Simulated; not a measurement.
# CrW: random occupations of a lattice

This session takes CrW and sets out to place the elements on a lattice in several ways and compare the relaxed cells.

Method: DFT r2SCAN, scalar-relativistic, plane waves, PAW.

## 1. The starting structure

The cell holds 16 atoms (Cr8W8): a = 6.066 Å, b = 6.066 Å, c = 6.066 Å, α = 90.00°, β = 90.00°, γ = 90.00°.

The sites of an ideal bcc lattice, at a guessed lattice constant, take 8 W, 8 Cr (sublattices apart by semicolons), with a shake of 0.02 Å. Warren-Cowley parameters of the first shell (negative: unlike neighbours preferred): Cr-W +0.00. In a cell this small the draw can fall short of the order aimed at.

As a file:

```
CELL_PARAMETERS angstrom
6.06594 0.00000 0.00000
0.00000 6.06594 0.00000
0.00000 0.00000 6.06594
ATOMIC_POSITIONS crystal
Cr 0.00398 0.99906 0.00166
Cr 0.49756 0.99798 0.00036
Cr 0.00138 0.99912 0.49779
Cr 0.24575 0.24608 0.25170
Cr 0.75151 0.25124 0.25048
Cr 0.25469 0.75546 0.24682
Cr 0.49904 0.50005 0.49674
Cr 0.75250 0.74894 0.25021
W 0.99591 0.49613 0.00066
W 0.50409 0.49673 0.99803
W 0.50278 0.99945 0.49905
W 0.00251 0.49739 0.49788
W 0.24789 0.25150 0.75046
W 0.75182 0.25237 0.76075
W 0.25492 0.75013 0.74957
W 0.75645 0.75098 0.74933
```

## 2. Relaxing on a coarse mesh

A cheap relaxation: coarse mesh, no symmetry, loose thresholds.

input.yaml

```yaml
crystal:
  lattice:
    - [6.06593936, 0.0, 0.0]
    - [0.0, 6.06593936, 0.0]
    - [0.0, 0.0, 6.06593936]
  atoms:
    - { symbol: Cr, position: [0.0039762907, 0.9990607072, 0.0016610193], spin: 3.0 }
    - { symbol: Cr, position: [0.4975560918, 0.9979777967, 0.0003579308], spin: -3.0 }
    - { symbol: Cr, position: [0.0013752224, 0.999121245, 0.4977900947], spin: 3.0 }
    - { symbol: Cr, position: [0.2457479852, 0.2460761185, 0.2516989041], spin: 3.0 }
    - { symbol: Cr, position: [0.751509559, 0.2512370459, 0.2504795149], spin: -3.0 }
    - { symbol: Cr, position: [0.2546899133, 0.755463432, 0.2468206117], spin: 3.0 }
    - { symbol: Cr, position: [0.4990360412, 0.5000505111, 0.49674278], spin: -3.0 }
    - { symbol: Cr, position: [0.7524990425, 0.7489375401, 0.2502072121], spin: -3.0 }
    - { symbol: W, position: [0.995909828, 0.4961317189, 0.0006615203] }
    - { symbol: W, position: [0.5040923552, 0.4967260492, 0.9980345153] }
    - { symbol: W, position: [0.5027847286, 0.9994527936, 0.4990518248] }
    - { symbol: W, position: [0.0025063987, 0.4973892803, 0.4978849937] }
    - { symbol: W, position: [0.2478856851, 0.2515012389, 0.7504631009] }
    - { symbol: W, position: [0.7518225364, 0.2523681338, 0.7607535456] }
    - { symbol: W, position: [0.2549152037, 0.7501283608, 0.7495736683] }
    - { symbol: W, position: [0.7564517375, 0.7509801087, 0.7493309736] }
  symmetry: { detect: false }
basis:
  ecutwfc: 500
kpoints:
  mp_grid: { grid: [2, 2, 2], shift: [0.5, 0.5, 0.5] }
hamiltonian:
  xc: r2scan
scf:
  occupations: { method: gaussian, width: 0.1 }
  lower_state_search: "off"
output:
  forces: true
  stress: true
  eigenvalues: true
  populations: true
magnetization:
  spin_polarized: true
relax:
  adjacent_minimum: "off"
  f_tol: 0.04
  max_steps: 50
  cell: { stress_tol: 0.3 }
```

Started as:

```bash
$ dft run input.yaml --threads 4 --pin off --max-ram 9216MiB --backend cpu --events-out ev --progress --plain --runs-dir out
```

Standard output, cut to the lines that bear on the results:

```text
Warning: RAYON_NUM_THREADS=4 ignored (pool sized by the plan → 4); use --threads N
[...]
Pseudopotentials: kind: paw
Pseudopotential: Cr, paw, valence charge 14, recommended cutoff 500 eV (meta_gga), Cr.paw
Pseudopotential: W, paw, valence charge 14, recommended cutoff 500 eV (meta_gga), W.paw
Functional definition: r2SCAN
[...]
Crystal: 16 atoms, lattice volume = 223.200 Å³
Basis set: ecut = 500 eV, 5695 PW (Γ), exchange–correlation on 180×180×180 points (64 copies of the dense FFT grid, shifted against one another)
Bands: 149, of which v1, the nominal top of the filled ones, is band 112 counted from 1 (111 counted from 0)
Symmetry: 1 space group operations
k-points: 4 of 8 (time reversal used)
[...]
Starting moments: Σ|m| = 24 μB on 8 of 16 sites
[...]
SCF iter   1: F=-110015.593352 eV  HF=-110259.592529 eV  |F-HF|=2.44e2  |Δ(HF+E_count)|=         —  Δρ=1.61e-1 (↑1.61e-1 ↓1.60e-1)  dr2=2.68e2  dr2_τ=1.99e0  dr2_m=1.41e1  M=-0.084 μB ∫|m|=11.950 μB  β_m=0.30  ethr=3.10e-3  ⟨swp⟩=5.0  Hψ=4449  notcnv=0  defer=14
[...]
spin=Collinear: Kerker preconditioning applied to the charge; magnetization (m = ρ↑ − ρ↓) channel mixes plain (no charge-response kernel on spin).
[...]
spin-set hold released at iteration 3 (the charge has settled, or the pull on large starting moments outlasts its swing): the magnetisation degrees of freedom join the quasi-Newton model from the next iteration; the mixer history was flushed
[...]
SCF iter  32: F=-110235.841516 eV  HF=-110235.784048 eV  |F-HF|=5.75e-2  |Δ(HF+E_count)|=   8.04e-3  Δρ=2.69e-3 (↑2.69e-3 ↓2.60e-3)  dr2=3.16e-3  dr2_τ=4.65e-4  dr2_m=1.33e-2  M=0.017 μB ∫|m|=4.117 μB  β_m=0.30  ethr=1.30e-6  ⟨swp⟩=3.0  Hψ=1716  notcnv=0  defer=210  κ⁻¹=2.4e-3(r=8)
```

## 3. The output, continued: elements placed on the bcc lattice at random

Output, continued, cut to the lines that bear on the results:

```text
SCF iter  33: F=-110235.843509 eV  HF=-110235.783110 eV  |F-HF|=6.04e-2  |Δ(HF+E_count)|=   9.38e-4  Δρ=2.68e-3 (↑2.58e-3 ↓2.68e-3)  dr2=3.43e-3  dr2_τ=4.67e-4  dr2_m=1.30e-2  M=0.018 μB ∫|m|=4.102 μB  β_m=0.30  ethr=1.30e-6  ⟨swp⟩=2.0  Hψ=1221  notcnv=0  defer=210  κ⁻¹=4.8e-3(r=8)
[...]
SCF iter  80: F=-110235.949094 eV  HF=-110235.949094 eV  |F-HF|=4.31e-7  |Δ(HF+E_count)|=   1.17e-6  Δρ=1.70e-5 (↑1.70e-5 ↓1.68e-5)  dr2=3.69e-8  dr2_τ=1.50e-8  dr2_m=5.75e-7  M=-0.000 μB ∫|m|=0.012 μB  β_m=0.32  ethr=4.46e-11  ⟨swp⟩=11.5  Hψ=5578  notcnv=0  κ⁻¹=7.0e-3(r=8)
```

## 4. More of the same log: elements placed on the bcc lattice at random

Output, continued:

```text
SCF iter  81: F=-110235.949095 eV  HF=-110235.949094 eV  |F-HF|=3.79e-7  |Δ(HF+E_count)|=   3.23e-7  Δρ=1.72e-5 (↑1.65e-5 ↓1.72e-5)  dr2=1.42e-8  dr2_τ=1.43e-8  dr2_m=5.77e-7  M=-0.000 μB ∫|m|=0.012 μB  β_m=0.32  ethr=1.65e-11  ⟨swp⟩=3.5  Hψ=3147  notcnv=0  κ⁻¹=2.0e-3(r=8)
SCF iter  82: F=-110235.949095 eV  HF=-110235.949094 eV  |F-HF|=3.56e-7  |Δ(HF+E_count)|=   1.61e-7  Δρ=1.72e-5 (↑1.64e-5 ↓1.72e-5)  dr2=1.12e-8  dr2_τ=1.42e-8  dr2_m=5.73e-7  M=-0.000 μB ∫|m|=0.011 μB  β_m=0.36  ethr=6.36e-12  ⟨swp⟩=3.0  Hψ=2266  notcnv=0  κ⁻¹=8.1e-4(r=8)
SCF iter  83: F=-110235.949095 eV  HF=-110235.949095 eV  |F-HF|=3.33e-7  |Δ(HF+E_count)|=   3.72e-7  Δρ=1.69e-5 (↑1.57e-5 ↓1.69e-5)  dr2=2.37e-8  dr2_τ=1.40e-8  dr2_m=5.42e-7  M=-0.000 μB ∫|m|=0.011 μB  β_m=0.37  ethr=5.01e-12  ⟨swp⟩=3.4  Hψ=2961  notcnv=0  κ⁻¹=4.7e-4(r=8)
SCF iter  84: F=-110235.949095 eV  HF=-110235.949095 eV  |F-HF|=2.98e-7  |Δ(HF+E_count)|=   3.57e-7  Δρ=1.69e-5 (↑1.55e-5 ↓1.69e-5)  dr2=1.46e-8  dr2_τ=1.35e-8  dr2_m=5.35e-7  M=-0.000 μB ∫|m|=0.011 μB  β_m=0.35  ethr=5.01e-12  ⟨swp⟩=3.0  Hψ=2819  notcnv=0  κ⁻¹=2.8e-4(r=8)
SCF iter  85: F=-110235.949095 eV  HF=-110235.949095 eV  |F-HF|=4.08e-7  |Δ(HF+E_count)|=   3.50e-7  Δρ=1.68e-5 (↑1.56e-5 ↓1.68e-5)  dr2=5.45e-8  dr2_τ=1.41e-8  dr2_m=5.27e-7  M=-0.000 μB ∫|m|=0.012 μB  β_m=0.33  ethr=5.01e-12  ⟨swp⟩=3.6  Hψ=2990  notcnv=0  κ⁻¹=4.2e-4(r=8)
SCF iter  86: F=-110235.949095 eV  HF=-110235.949095 eV  |F-HF|=4.81e-7  |Δ(HF+E_count)|=   2.26e-8  Δρ=1.67e-5 (↑1.65e-5 ↓1.67e-5)  dr2=4.58e-8  dr2_τ=1.43e-8  dr2_m=5.48e-7  M=-0.000 μB ∫|m|=0.013 μB  β_m=0.34  ethr=5.01e-12  ⟨swp⟩=3.0  Hψ=2896  notcnv=0  κ⁻¹=7.3e-4(r=8)
SCF iter  87: F=-110235.949095 eV  HF=-110235.949095 eV  |F-HF|=4.32e-7  |Δ(HF+E_count)|=   2.66e-7  Δρ=1.64e-5 (↑1.64e-5 ↓1.35e-5)  dr2=1.19e-7  dr2_τ=1.24e-8  dr2_m=4.40e-7  M=-0.000 μB ∫|m|=0.012 μB  β_m=0.30  ethr=5.01e-12  ⟨swp⟩=3.0  Hψ=2952  notcnv=0  κ⁻¹=3.6e-3(r=8)
SCF iter  88: F=-110235.949095 eV  HF=-110235.949095 eV  |F-HF|=2.81e-7  |Δ(HF+E_count)|=   4.51e-7  Δρ=1.45e-5 (↑1.03e-5 ↓1.45e-5)  dr2=1.27e-7  dr2_τ=9.00e-9  dr2_m=3.01e-7  M=-0.000 μB ∫|m|=0.008 μB  β_m=0.35  ethr=5.01e-12  ⟨swp⟩=3.0  Hψ=2280  notcnv=0  κ⁻¹=1.7e-3(r=8)
SCF iter  89: F=-110235.949095 eV  HF=-110235.949095 eV  |F-HF|=5.23e-7  |Δ(HF+E_count)|=   4.02e-7  Δρ=9.51e-6 (↑9.51e-6 ↓7.11e-6)  dr2=7.34e-8  dr2_τ=4.43e-9  dr2_m=1.28e-7  M=-0.000 μB ∫|m|=0.008 μB  β_m=0.35  ethr=5.01e-12  ⟨swp⟩=2.1  Hψ=3339  notcnv=0  κ⁻¹=1.4e-3(r=8)
SCF iter  90: F=-110235.949095 eV  HF=-110235.949095 eV  |F-HF|=3.36e-7  |Δ(HF+E_count)|=   4.69e-7  Δρ=6.74e-6 (↑6.74e-6 ↓6.03e-6)  dr2=3.33e-8  dr2_τ=2.61e-9  dr2_m=7.49e-8  M=-0.000 μB ∫|m|=0.006 μB  β_m=0.35  ethr=5.01e-12  ⟨swp⟩=4.8  Hψ=3551  notcnv=0  κ⁻¹=4.6e-3(r=8)
SCF iter  91: F=-110235.949096 eV  HF=-110235.949096 eV  |F-HF|=1.10e-7  |Δ(HF+E_count)|=   4.54e-7  Δρ=5.15e-6 (↑5.15e-6 ↓4.39e-6)  dr2=1.53e-8  dr2_τ=1.39e-9  dr2_m=4.34e-8  M=-0.000 μB ∫|m|=0.004 μB  β_m=0.33  ethr=5.01e-12  ⟨swp⟩=4.6  Hψ=3344  notcnv=0  κ⁻¹=7.7e-3(r=8)
SCF iter  92: F=-110235.949096 eV  HF=-110235.949096 eV  |F-HF|=3.27e-8  |Δ(HF+E_count)|=   1.72e-7  Δρ=4.17e-6 (↑4.17e-6 ↓3.95e-6)  dr2=3.07e-9  dr2_τ=8.58e-10  dr2_m=3.28e-8  M=-0.000 μB ∫|m|=0.003 μB  ethr=5.01e-12  ⟨swp⟩=3.9  Hψ=3412  notcnv=0
SCF 1 converged in 92 iterations: F = -110235.949096 eV  dr2 = 3.07e-9
relax step   1: F+E_penalty+E_count = -110235.94909574 eV  Δ(F+E_penalty+E_count) = +0.000e0 eV  max|allowed force component| = 2.687e0 eV/Å  Δτ_max = 0.0000 Å  P = +0.429 GPa  Ω = 223.200 Å³  (92 SCF iters, dr2 threshold 1.00e-7 eV, accepted)
[... 43 lines left out ...]
relax step   2: F+E_penalty+E_count = -110235.60479456 eV  Δ(F+E_penalty+E_count) = +3.443e-1 eV  max|allowed force component| = 3.436e0 eV/Å  Δτ_max = 0.1951 Å  P = -1.744 GPa  Ω = 223.187 Å³  energy of the carried Pulay correction = +6.535e-6 eV  (31 SCF iters, dr2 threshold 1.60e-6 eV, rejected (line search))
[... 65 lines left out ...]
relax step   3: F+E_penalty+E_count = -110236.57679815 eV  Δ(F+E_penalty+E_count) = -6.277e-1 eV  max|allowed force component| = 2.877e-1 eV/Å  Δτ_max = 0.0975 Å  P = +0.255 GPa  Ω = 221.618 Å³  energy of the carried Pulay correction = +7.950e-4 eV  (56 SCF iters, accepted)
[... 65 lines left out ...]
relax step   4: F+E_penalty+E_count = -110236.59021641 eV  Δ(F+E_penalty+E_count) = -1.342e-2 eV  max|allowed force component| = 4.321e-2 eV/Å  Δτ_max = 0.0153 Å  P = -0.053 GPa  Ω = 221.807 Å³  energy of the carried Pulay correction = +6.998e-4 eV  (34 SCF iters, dr2 threshold 1.60e-6 eV, accepted)
[... 35 lines left out ...]
relax step   5: F+E_penalty+E_count = -110236.59303815 eV  Δ(F+E_penalty+E_count) = -2.822e-3 eV  max|allowed force component| = 6.475e-3 eV/Å  Δτ_max = 0.0038 Å  P = +0.017 GPa  Ω = 221.751 Å³  energy of the carried Pulay correction = +7.281e-4 eV  (18 SCF iters, dr2 threshold 1.60e-6 eV, accepted)
[... 31 lines left out ...]
relax step   6: F+E_penalty+E_count = -110236.59222328 eV  Δ(F+E_penalty+E_count) = +8.149e-4 eV  max|allowed force component| = 6.455e-3 eV/Å  Δτ_max = 0.0000 Å  P = +0.016 GPa  Ω = 221.751 Å³  stress off target by 3.19e-2 GPa  SCF on the basis re-selected at this cell (its energy is not comparable with the rows above)  (15 SCF iters)
basis re-selected at this cell: Δ(F+E_penalty+E_count) = +8.149e-4 eV, ΔP = -0.001 GPa vs the last step (what re-selecting the basis moved, of the pressure what is left beyond the Pulay correction that the steps carried, after the strain that the cell walked since its last selection, with what the two solves' SCF thresholds leave and, on support functions, any second-order correction that the steps lacked; it is no measure of the basis error at this ecutwfc). This SCF's stress stands 3.19e-2 GPa from its target on what of the cell is left free (relax.cell.stress_tol is 3.00e-1 GPa) and its largest allowed force component is 6.46e-3 eV/Å (relax.f_tol is 4.00e-2 eV/Å): within both
SCF converged after 15 iterations
Stability not checked: this state was not tested for a lower state beside it, because the mixer in use, unlike msr1, does not test its closes by its own steps (another_mixer; see scf.mixing.algorithm and scf.lower_state_search)
Magnetization: 0.0000 μB (112.0000 up, 112.0000 down)
Absolute magnetization: 0.0001 μB (∫|ρ↑−ρ↓|, with the PAW one-centre terms)
Spin contamination: 0.0000 ħ² per cell (⟨S²⟩ above its minimum at these occupations)
Per-site moments (μB) at R_I (Å): [(1.829282578004678e-5, 1.0611696044083512), (6.456795358948597e-6, 1.0692677950946352), (1.934855827385629e-6, 1.0573655965325062), (1.2181495370659627e-5, 1.0531471026950265), (-2.3405039530166995e-5, 1.0531072150775007), (1.455389466001088e-5, 1.0531735798959838), (-1.3344020439237032e-5, 1.085229939379004), (-1.4563793149615389e-5, 1.053259871982914), (9.061563356015749e-7, 1.07033015007264), (5.186138853642505e-7, 1.0678212424996896), (3.6001556742748215e-7, 1.0531072150775007), (5.286832552693373e-7, 1.0746007009421052), (-1.2631946780831661e-6, 1.078897402554613), (-8.18062110047294e-7, 1.0788285165948253), (-1.3445894073090946e-6, 1.0789623774806094), (-7.485017771207034e-7, 1.0789831005579777)]
Free energy (F): -110236.592223 eV
Harris-Foulkes:  -110236.592223 eV  (|F-HF|=5.82e-11)
Internal energy: -110236.590133 eV  (E = F + TS)
E sigma→0 (E₀):  -110236.591178 eV
Entropy (-TS):   -0.002091 eV (-0.131 meV/atom)
Fermi energy:    20.898846 eV
--- Per-component energies (eV) ---
  E_band       = -2076.443579
  E_kinetic    = 6352.621634
  E_local      = -14729.076010  (includes V_loc(G=0)·N_el)
  E_nonlocal   = 631.625031
  E_hartree    = 6086.883494
  E_xc         = -3097.474997
  E_vxc        = -3686.650423  (∫ρ·V_xc dr)
  E_paw        = -78356.956642  (= ΣΔE_a)
  E_vpaw       = -3027.212388  (= ΣTr[D̂ρ^β])
  E_aug_tail   = 0.001328  (compensation charges beyond the density's cutoff)
  E_vtau       = 208.479982  (kinetic-family band-sum trace: ∫τ·v_τ [+ j·A + Jᵃ·Aᵃ] dr)
  E_ewald      = -27117.331761
  E_core_change = -6.882209  (= ΣΔE_core)
  E_smearing   = -0.002091  (= −TS)
  E_closure    = 0.000000  (closes the sum)
  Σ components = -110236.592223   (vs F -110236.592223, Δ=0.00e0)
--- Forces (eV/Å), atoms counted from 1 ---
  atom   1  Cr    -0.00073166    -0.00044656     0.00645366
  atom   2  Cr    -0.00003003    -0.00208067    -0.00461147
  atom   3  Cr     0.00053720     0.00099562    -0.00440217
  atom   4  Cr     0.00085805     0.00029580    -0.00291187
  atom   5  Cr    -0.00119760     0.00067528    -0.00303853
  atom   6  Cr     0.00107086    -0.00123392    -0.00423617
  atom   7  Cr    -0.00035882     0.00032163     0.00401753
  atom   8  Cr    -0.00089031     0.00024180    -0.00048797
  atom   9  W      0.00011995    -0.00012142     0.00487311
  atom  10  W      0.00061126     0.00194971     0.00172983
  atom  11  W     -0.00021107    -0.00222355     0.00143797
  atom  12  W      0.00042973     0.00086527    -0.00453251
  atom  13  W     -0.00117732     0.00631150     0.00197162
  atom  14  W      0.00190143     0.00552419     0.00032212
  atom  15  W     -0.00300453    -0.00507097     0.00191101
  atom  16  W      0.00212694    -0.00606170     0.00147720
  max |Σ_I F_I| component: 5.80e-5 eV/Å
--- Stress (GPa, compression-positive) ---
        0.017542       0.005232       0.001260
        0.005232      -0.001059      -0.005350
        0.001260      -0.005350       0.030973
  P = ⅓ Tr σ = 0.0158 GPa (0.158 kbar)
--- Band table (eV; the first three rows and the last of 8) ---
  k-point 0 ↑: bands = ["-54.9346", "-54.8820", "-54.8675", "-54.8491", "-54.8382", "-54.8104", "-54.7856", "-54.7604", "-53.9603", "-53.9353", "-53.9258", "-53.9037", "-53.9023", "-53.8977", "-53.8864", "-53.8566", "-24.2488", "-24.2288", "-24.2123", "-24.1918", "-24.1856", "-24.1761", "-24.1350", "-24.1263", "-24.1146", "-24.0851", "-24.0482", "-24.0367", "-24.0142", "-24.0072", "-23.9785", "-23.9596", "-23.9508", "-23.9320", "-23.9194", "-23.8950", "-23.8920", "-23.8682", "-23.8619", "-23.8490", "-19.1359", "-19.0681", "-18.9906", "-18.9103", "-18.8846", "-18.8335", "-18.7714", "-18.7297", "-18.6749", "-18.5998", "-18.5222", "-18.4966", "-18.4333", "-18.3902", "-18.2915", "-18.2568", "-18.2147", "-18.1993", "-18.1477", "-18.1092", "-18.0987", "-18.0622", "-18.0184", "-18.0069", "12.5099", "14.5369", "14.7626", "15.0122", "15.3251", "15.4099", "15.4909", "15.8322", "15.9589", "16.0977", "16.2385", "16.3559", "16.8397", "16.9116", "16.9559", "17.1576", "17.2458", "17.4404", "17.5475", "17.6873", "17.7060", "17.7627", "17.8861", "18.0629", "18.1434", "18.2454", "18.2911", "18.3804", "18.5149", "18.5562", "18.7695", "18.8398", "18.8699", "18.9372", "19.0749", "19.1879", "19.3454", "19.3725", "19.5103", "19.5267", "19.5414", "19.5645", "19.6073", "19.6342", "19.6856", "19.7258", "19.7793", "20.6987", "21.1018", "21.1458", "21.1819", "21.2869", "21.3247", "21.3605", "21.4764", "21.6752", "21.7245", "21.8136", "21.9041", "22.0199", "22.0507", "22.1129", "22.2182", "22.2493", "22.2999", "22.3531", "22.5076", "22.5674", "22.7726", "22.9530", "23.0543", "23.1847", "23.4048", "23.5717", "23.6964", "23.8617", "23.8712", "24.0325", "24.1381", "24.2662", "24.4553", "24.5405", "24.6553", "24.7647", "25.0658"]
[... 3 lines left out ...]
--- Relaxed structure (5 steps of the walk, 4 accepted, 1 SCFs on fresh bases) ---
  F+E_penalty+E_count = -110236.59222328 eV   max|allowed force component| = 6.455e-3 eV/Å   (the final SCF, on the basis selected at the relaxed cell)
  cell:  # Å, volume = 221.7509 Å³
    - [6.058877192757743, -0.00010554080652197279, -2.1182405876949686e-5]
    - [-0.00010554080652197279, 6.050709081241087, 0.00011129897641924701]
    - [-2.1182405876949686e-5, 0.00011129897641924701, 6.048768236998008]
  atoms:
    - { symbol: Cr, position: [0.0014364627838938519, 0.9995365509408727, 0.007756722068751098] }
    - { symbol: Cr, position: [0.5014280980888768, 0.9995576469743136, 0.004249697726464119] }
    - { symbol: Cr, position: [0.0014183488779477174, 0.9995181850651086, 0.48926245603786894] }
    - { symbol: Cr, position: [0.2503643851287025, 0.24461456639032406, 0.24986079768012553] }
    - { symbol: Cr, position: [0.7524822545387807, 0.24460592721793173, 0.24986036249360313] }
    - { symbol: Cr, position: [0.25036378700418876, 0.7544795372542056, 0.2498645966728532] }
    - { symbol: Cr, position: [0.5014227097533724, 0.499541491261752, 0.49664866430666693] }
    - { symbol: Cr, position: [0.7524755991638685, 0.7544624449011091, 0.24982886199768609] }
    - { symbol: W, position: [1.0014217529067964, 0.49954175115579647, 0.011506191326090381] }
    - { symbol: W, position: [0.5014152609937021, 0.4995294602422064, 1.0155514101471086] }
    - { symbol: W, position: [0.5014258148003806, 0.9995578428206084, 0.4839996353399485] }
    - { symbol: W, position: [0.0014142659939380808, 0.4995243949484905, 0.4912888752194821] }
    - { symbol: W, position: [0.25164460068635686, 0.244354688319719, 0.7504595236788728] }
    - { symbol: W, position: [0.7511883951170956, 0.2443611465282752, 0.7504765557539809] }
    - { symbol: W, position: [0.2516662820758652, 0.7547040125697371, 0.7504495633744795] }
    - { symbol: W, position: [0.7511906013862331, 0.7547124341095494, 0.7504482962760184] }
--- Löwdin populations: 16 sites ---
  site symbol       q [e]    m [muB]
     0     Cr     13.9085     0.0000
     1     Cr     13.9115     0.0000
     2     Cr     13.9093     0.0000
     3     Cr     13.9245     0.0000
     4     Cr     13.9245    -0.0000
     5     Cr     13.9245     0.0000
     6     Cr     13.8879    -0.0000
     7     Cr     13.9245    -0.0000
     8      W     13.8148     0.0000
     9      W     13.8214     0.0000
    10      W     13.8551     0.0000
    11      W     13.8241     0.0000
    12      W     13.8005    -0.0000
    13      W     13.8005    -0.0000
    14      W     13.8005    -0.0000
    15      W     13.8005    -0.0000
  spilling = 0.009676 (of n_electrons = 224.000000)
```

It took 11 min on 4 threads of Arm Neoverse V2, shared host; peak memory 1.5 GiB.

Step by step:

```
step  energy from step 1 (eV/cell)  largest force component (eV/Å)  pressure (GPa)  volume (Å³)
   1                        0.0000                          2.6870            0.43       223.20
  2x                        0.3443                          3.4358           -1.74       223.19
   3                       -0.6277                          0.2877            0.26       221.62
   4                       -0.6411                          0.0432           -0.05       221.81
   5                       -0.6439                          0.0065            0.02       221.75
   6                       -0.6431                          0.0065            0.02       221.75
```

Step 1 is the start. Step 6 repeats the geometry before on a plane-wave basis chosen anew for that cell, so the energy can jump there without any move; the table keeps such jumps. 1 step was tried and not accepted (2; marked x where the table lists them).

| input's cell | before | after | change |
| --- | --- | --- | --- |
| a (Å) | 6.066 | 6.059 | -0.1 % |
| b (Å) | 6.066 | 6.051 | -0.3 % |
| c (Å) | 6.066 | 6.049 | -0.3 % |
| volume (Å³/atom) | 13.95 | 13.86 | -0.6 % |

The atom that moved most is W10, by 0.11 Å, apart from the change of the cell.

(Continued in part 2 of 2.)
